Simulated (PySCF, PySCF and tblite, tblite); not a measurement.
# C3H12B2NP: a path driven as rotation about a bond, and NMR exchange, part 3 of 3

PySCF and tblite. Atoms count from 0.

## 11. Shieldings, start: HF/pcSseg-1

Job settings and geometry (Å):

```
{"job": {"kind": "nmr", "xc": "HF", "basis": "pcSseg-1", "pop": false}, "charge": 0, "multiplicity": 1}
C     -3.371901     0.166006    -0.348914
N     -1.938087     0.012262    -0.274490
B     -1.184235    -0.386688     0.804928
C      0.401850    -0.505472     0.710569
C      1.033743    -0.131303    -0.654841
B      2.586276    -0.314475    -0.482835
P      3.677035     1.147336    -0.061389
H     -3.796497    -0.496612    -1.108851
H     -3.641183     1.195324    -0.603324
H     -3.811737    -0.081555     0.614561
H     -1.489584     0.237515    -1.152037
H     -1.725952    -0.642841     1.814676
H      0.850606     0.123253     1.486888
H      0.698490    -1.527689     0.963225
H      0.605228    -0.784670    -1.418018
H      0.745427     0.896444    -0.892454
H      3.091914    -1.359924    -0.647987
H      4.430659     0.604513     0.960817
H      2.828144     1.857827     0.764337
```

What it wrote:

```text
final grid: 143424 points
cycle   1  E = -565.0262367500  dE =  1.158e+00  |g| = 4.448e-01  |ddm| = 3.498e+00
cycle   2  E = -565.1041070079  dE = -7.787e-02  |g| = 1.277e-01  |ddm| = 5.531e-01
cycle   3  E = -565.1109601548  dE = -6.853e-03  |g| = 4.596e-02  |ddm| = 1.951e-01
cycle   4  E = -565.1117454700  dE = -7.853e-04  |g| = 8.246e-03  |ddm| = 5.845e-02
cycle   5  E = -565.1118007739  dE = -5.530e-05  |g| = 2.908e-03  |ddm| = 1.955e-02
cycle   6  E = -565.1118087197  dE = -7.946e-06  |g| = 1.091e-03  |ddm| = 8.288e-03
cycle   7  E = -565.1118097428  dE = -1.023e-06  |g| = 4.063e-04  |ddm| = 2.872e-03
cycle   8  E = -565.1118098894  dE = -1.466e-07  |g| = 1.116e-04  |ddm| = 1.175e-03
cycle   9  E = -565.1118099032  dE = -1.386e-08  |g| = 4.592e-05  |ddm| = 3.177e-04
cycle  10  E = -565.1118099053  dE = -2.060e-09  |g| = 1.758e-05  |ddm| = 1.075e-04
cycle  11  E = -565.1118099057  dE = -4.110e-10  |g| = 4.705e-06  |ddm| = 6.092e-05
converged SCF energy = -565.1118099057

GIAO shielding tensors (ppm)
atom      isotropic    diamagn.    paramagn.     s11        s22        s33       span
  0 C      158.247     235.717     -77.470    141.161    142.962    190.619     49.457
  1 N      165.583     326.508    -160.925     62.801    199.580    234.367    171.565
  2 B       71.427     193.481    -122.053     33.397     64.408    116.477     83.079
  3 C      184.578     254.548     -69.970    167.290    188.319    198.125     30.835
  4 C      173.962     251.745     -77.782    157.862    177.659    186.366     28.505
  5 B       25.545     191.090    -165.544    -63.576      2.603    137.609    201.185
  6 P      549.013     966.318    -417.305    507.287    517.508    622.243    114.957
  7 H       29.118      26.213       2.905     24.049     27.202     36.102     12.053
  8 H       29.113      26.598       2.515     24.015     27.311     36.014     11.999
  9 H       28.928      26.889       2.039     25.023     27.687     34.074      9.051
 10 H       28.351      37.546      -9.195     20.255     31.350     33.449     13.194
 11 H       27.363      32.595      -5.233     26.047     26.973     29.069      3.022
 12 H       31.957      35.213      -3.256     26.200     31.661     38.010     11.810
 13 H       31.826      34.292      -2.466     26.679     29.794     39.005     12.326
 14 H       30.932      34.716      -3.784     26.743     29.396     36.658      9.915
 15 H       31.051      36.112      -5.062     26.393     31.407     35.352      8.960
 16 H       24.086      30.291      -6.205     17.819     27.044     27.396      9.576
 17 H       29.866      30.895      -1.029     25.530     26.624     37.445     11.916
 18 H       30.138      32.745      -2.607     25.266     29.591     35.557     10.291
```

It took 31 s on 1 thread of Intel Xeon at 2.50GHz, shared host; peak memory 0.85 GiB.

This run: HOMO -9.74 eV, LUMO 2.48 eV; dipole 2.11 D.

## 12. Single-point energy, saddle of leg 1: HF/pcSseg-1

Job settings and geometry (Å):

```
{"job": {"kind": "sp", "xc": "HF", "basis": "pcSseg-1", "pop": false}, "charge": 0, "multiplicity": 1}
C     -2.866203     0.666550    -0.303769
N     -1.983138    -0.474362    -0.501023
B     -1.189360    -0.904669     0.647853
C      0.382660    -0.773521     0.622133
C      0.996464    -0.309771    -0.721754
B      2.544903    -0.132348    -0.500908
P      3.257950     1.549216    -0.094898
H     -3.360391     0.907068    -1.245483
H     -2.263615     1.522772    -0.002230
H     -3.636158     0.504520     0.466463
H     -2.527867    -1.247174    -0.870501
H     -1.704098    -1.332132     1.626768
H      0.667048    -0.064275     1.409727
H      0.843417    -1.719002     0.924301
H      0.746117    -1.059627    -1.472909
H      0.488594     0.611491    -1.012227
H      3.282969    -1.036922    -0.618285
H      4.080503     1.221942     0.965971
H      2.240205     2.070244     0.680770
```

What it wrote:

```text
final grid: 143424 points
cycle   1  E = -564.9762201403  dE =  1.068e+00  |g| = 4.667e-01  |ddm| = 3.549e+00
cycle   2  E = -565.0569752535  dE = -8.076e-02  |g| = 1.424e-01  |ddm| = 5.538e-01
cycle   3  E = -565.0643552296  dE = -7.380e-03  |g| = 6.044e-02  |ddm| = 2.060e-01
cycle   4  E = -565.0655573308  dE = -1.202e-03  |g| = 1.167e-02  |ddm| = 6.945e-02
cycle   5  E = -565.0656352084  dE = -7.788e-05  |g| = 4.035e-03  |ddm| = 2.298e-02
cycle   6  E = -565.0656493698  dE = -1.416e-05  |g| = 1.358e-03  |ddm| = 1.062e-02
cycle   7  E = -565.0656511193  dE = -1.749e-06  |g| = 4.467e-04  |ddm| = 3.893e-03
cycle   8  E = -565.0656513625  dE = -2.433e-07  |g| = 1.274e-04  |ddm| = 1.571e-03
cycle   9  E = -565.0656513838  dE = -2.126e-08  |g| = 4.518e-05  |ddm| = 3.915e-04
cycle  10  E = -565.0656513865  dE = -2.766e-09  |g| = 1.613e-05  |ddm| = 1.389e-04
cycle  11  E = -565.0656513869  dE = -3.486e-10  |g| = 5.161e-06  |ddm| = 5.443e-05
converged SCF energy = -565.0656513869
```

Wall time 11 s (1 thread of Intel Xeon at 2.50GHz, shared host); peak memory 0.59 GiB.

This run: HOMO -9.67 eV, LUMO 2.51 eV; dipole 2.46 D.

## 13. Shieldings, end: HF/pcSseg-1

Job settings and geometry (Å):

```
{"job": {"kind": "nmr", "xc": "HF", "basis": "pcSseg-1", "pop": false}, "charge": 0, "multiplicity": 1}
C     -2.246349     0.951176    -0.063027
N     -2.266153    -0.494263    -0.083232
B     -1.250673    -1.388759     0.186496
C      0.219205    -0.907123     0.572942
C      1.030510    -0.584754    -0.717347
B      2.427994    -0.065321    -0.221133
P      2.753041     1.772004    -0.055561
H     -3.001448     1.339122     0.626717
H     -2.453455     1.355686    -1.058208
H     -1.269568     1.303553     0.256176
H     -3.176056    -0.843866    -0.349452
H     -1.497953    -2.532084     0.084360
H      0.213587    -0.018987     1.211588
H      0.756593    -1.678998     1.126781
H      1.081595    -1.497088    -1.313722
H      0.469098     0.151352    -1.297894
H      3.297581    -0.810526     0.030978
H      3.315625     1.809067     1.205506
H      1.506850     2.210485     0.348257
```

What it wrote:

```text
final grid: 143424 points
cycle   1  E = -565.0221288029  dE =  1.153e+00  |g| = 4.449e-01  |ddm| = 3.503e+00
cycle   2  E = -565.1003400320  dE = -7.821e-02  |g| = 1.289e-01  |ddm| = 5.467e-01
cycle   3  E = -565.1072701648  dE = -6.930e-03  |g| = 4.710e-02  |ddm| = 1.984e-01
cycle   4  E = -565.1081000887  dE = -8.299e-04  |g| = 8.332e-03  |ddm| = 6.124e-02
cycle   5  E = -565.1081567739  dE = -5.669e-05  |g| = 2.799e-03  |ddm| = 1.996e-02
cycle   6  E = -565.1081645818  dE = -7.808e-06  |g| = 1.020e-03  |ddm| = 8.374e-03
cycle   7  E = -565.1081655299  dE = -9.482e-07  |g| = 3.710e-04  |ddm| = 2.811e-03
cycle   8  E = -565.1081656514  dE = -1.214e-07  |g| = 1.076e-04  |ddm| = 1.067e-03
cycle   9  E = -565.1081656634  dE = -1.204e-08  |g| = 4.700e-05  |ddm| = 2.848e-04
cycle  10  E = -565.1081656654  dE = -2.041e-09  |g| = 1.742e-05  |ddm| = 1.078e-04
cycle  11  E = -565.1081656658  dE = -3.857e-10  |g| = 4.878e-06  |ddm| = 5.909e-05
converged SCF energy = -565.1081656658

GIAO shielding tensors (ppm)
atom      isotropic    diamagn.    paramagn.     s11        s22        s33       span
  0 C      163.027     243.704     -80.677    144.863    156.157    188.059     43.196
  1 N      167.812     320.849    -153.038     68.377    204.157    230.901    162.524
  2 B       72.318     191.148    -118.830     33.653     62.582    120.718     87.066
  3 C      188.847     253.727     -64.881    181.243    190.804    194.493     13.250
  4 C      175.214     250.532     -75.318    159.440    177.586    188.616     29.176
  5 B       26.727     191.126    -164.398    -60.448      3.580    137.049    197.497
  6 P      550.137     966.167    -416.030    511.314    517.893    621.205    109.891
  7 H       29.357      28.975       0.382     24.516     27.128     36.428     11.912
  8 H       29.310      30.016      -0.705     25.316     26.756     35.859     10.543
  9 H       28.960      32.372      -3.411     23.560     30.213     33.108      9.548
 10 H       28.507      30.198      -1.691     20.654     28.046     36.821     16.167
 11 H       27.480      31.004      -3.524     25.465     27.923     29.052      3.587
 12 H       31.999      35.501      -3.502     28.798     30.573     36.626      7.828
 13 H       31.774      33.235      -1.462     26.851     28.832     39.638     12.787
 14 H       30.755      32.084      -1.329     26.829     27.753     37.683     10.854
 15 H       31.111      34.825      -3.714     28.190     29.850     35.295      7.106
 16 H       24.137      29.886      -5.749     18.149     26.953     27.309      9.160
 17 H       29.833      31.016      -1.183     25.470     26.694     37.336     11.867
 18 H       30.088      32.715      -2.627     24.901     29.419     35.945     11.044
```

It took 31 s on 1 thread of Intel Xeon at 2.50GHz, shared host; peak memory 0.85 GiB.

Key values: HOMO -9.77 eV, LUMO 2.46 eV; dipole 2.16 D.

## 14. Second level: HF/pcSseg-1 + D3(BJ)

Job settings and geometry (Å):

```
{"job": {"smiles": "CNBCCBP", "charge": 0, "mult": 1, "motion": "rotation", "what": "aminoborane", "atoms": [2, 1], "drives": [{"terms": [["t", [3, 2, 1, 0], 0.25], ["t", [3, 2, 1, 10], 0.25], ["t", [11, 2, 1, 0], 0.25], ["t", [11, 2, 1, 10], 0.25]], "by": 180, "n": 12}], "flip": [2, 1], "study": "path", "level": {"kind": "nmr", "xc": "HF", "basis": "pcSseg-1", "wide": true}, "fields": [250, 360, 900], "first": 1, "seed": 298, "kind": "pathvar"}, "charge": 0, "multiplicity": 1}
C     -3.371901     0.166006    -0.348914
N     -1.938087     0.012262    -0.274490
B     -1.184235    -0.386688     0.804928
C      0.401850    -0.505472     0.710569
C      1.033743    -0.131303    -0.654841
B      2.586276    -0.314475    -0.482835
P      3.677035     1.147336    -0.061389
H     -3.796497    -0.496612    -1.108851
H     -3.641183     1.195324    -0.603324
H     -3.811737    -0.081555     0.614561
H     -1.489584     0.237515    -1.152037
H     -1.725952    -0.642841     1.814676
H      0.850606     0.123253     1.486888
H      0.698490    -1.527689     0.963225
H      0.605228    -0.784670    -1.418018
H      0.745427     0.896444    -0.892454
H      3.091914    -1.359924    -0.647987
H      4.430659     0.604513     0.960817
H      2.828144     1.857827     0.764337
```

What it wrote:

```text
stationary points (kcal/mol above the start)
  n  kind          group   xTB      DFT    lowest mode
  0  minimum      C1       0.00     0.00      43.3
  1  saddle       C1      27.51    29.68    -401.7
  2  minimum      C1       1.21     1.57      35.0

GFN2-xTB energies: T/K, barrier G, reaction G (kcal/mol), k forward, k back (1/s)
 150.00    25.06     1.36   9.78e-25   9.38e-23
 200.00    24.97     1.36   2.14e-15   6.56e-14
 250.00    24.90     1.37   8.92e-10    1.4e-08
 298.15    24.83     1.38   3.89e-06   3.98e-05
 350.00    24.77     1.39    0.00249     0.0185
 400.00    24.71     1.41      0.262       1.55
 500.00    24.62     1.46        181        785

BP86/pcSseg-1 + D3(BJ) energies: T/K, barrier G, reaction G (kcal/mol), k forward, k back (1/s)
 150.00    30.08     1.74   4.73e-32   1.62e-29
 200.00    29.99     1.74   6.99e-21   5.57e-19
 250.00    29.92     1.75   3.64e-14   1.23e-12
 298.15    29.85     1.76   8.13e-10   1.58e-08
 350.00    29.79     1.77   1.83e-06   2.34e-05
 400.00    29.73     1.79   0.000474    0.00451
 500.00    29.64     1.84       1.16       7.35

HF/pcSseg-1 + D3(BJ) energies: T/K, barrier G, reaction G (kcal/mol), k forward, k back (1/s)
 150.00    27.23     1.73   6.74e-28   2.21e-25
 200.00    27.14     1.73   9.11e-18   7.03e-16
 250.00    27.07     1.73   1.13e-11   3.71e-10
 298.15    27.00     1.75   9.99e-08    1.9e-06
 350.00    26.94     1.76    0.00011    0.00138
 400.00    26.88     1.78     0.0171       0.16
 500.00    26.79     1.82       20.4        128
```

It took 8.3 min on 1 thread of Intel Xeon at 2.50GHz, shared host; peak memory 0.85 GiB. This counts the runs that the step sums up.

Barriers by level (kcal/mol; entropies in cal/(mol K)). Zero-point and thermal terms come from xTB in every row. ΔG‡ leaves symmetry out; the rate counts one path; effective ΔG‡, where given, is the barrier that would give that rate by Eyring's equation alone:

| level | ΔE‡ | with zero-point | ΔH‡ | ΔS‡ | ΔG‡ (298 K) | ΔE of reaction | k at 298 K (1/s) | effective ΔG‡ |
| --- | --- | --- | --- | --- | --- | --- | --- | --- |
| GFN2-xTB | 27.51 | 25.31 | 25.29 | 1.5 | 24.83 | 1.21 | 3.9e-06 | 24.83 |
| BP86/pcSseg-1 + D3(BJ) | 32.53 | 30.33 | 30.31 | 1.5 | 29.85 | 1.59 | 8.1e-10 | 29.85 |
| HF/pcSseg-1 + D3(BJ) | 29.68 | 27.48 | 27.46 | 1.5 | 27.00 | 1.58 | 1e-07 | 27.00 |

## 15. Outcome

This closing draws on all 3 parts.

| quantity | value |
| --- | --- |
| barrier (BP86/pcSseg-1 + D3(BJ)) | ΔE‡ 32.5, ΔG‡(298 K) 29.9 kcal/mol |
| barrier (GFN2-xTB) | ΔE‡ 27.5 kcal/mol |
| rate at 298 K | 8.1e-10 s⁻¹ |
| end of the path | 1.6 kcal/mol from the start |
| stages that failed or stayed incomplete | 1 |

In words: The barrier is 32.5 kcal/mol at the DFT level (xTB: 27.5); with thermal terms and the count of paths the DFT value gives a rate of 8.1e-10 s⁻¹ at 298 K. An error of 1.4 kcal/mol changes that rate tenfold. HF/pcSseg-1 + D3(BJ) moves the barrier from 32.5 to 29.7 kcal/mol.
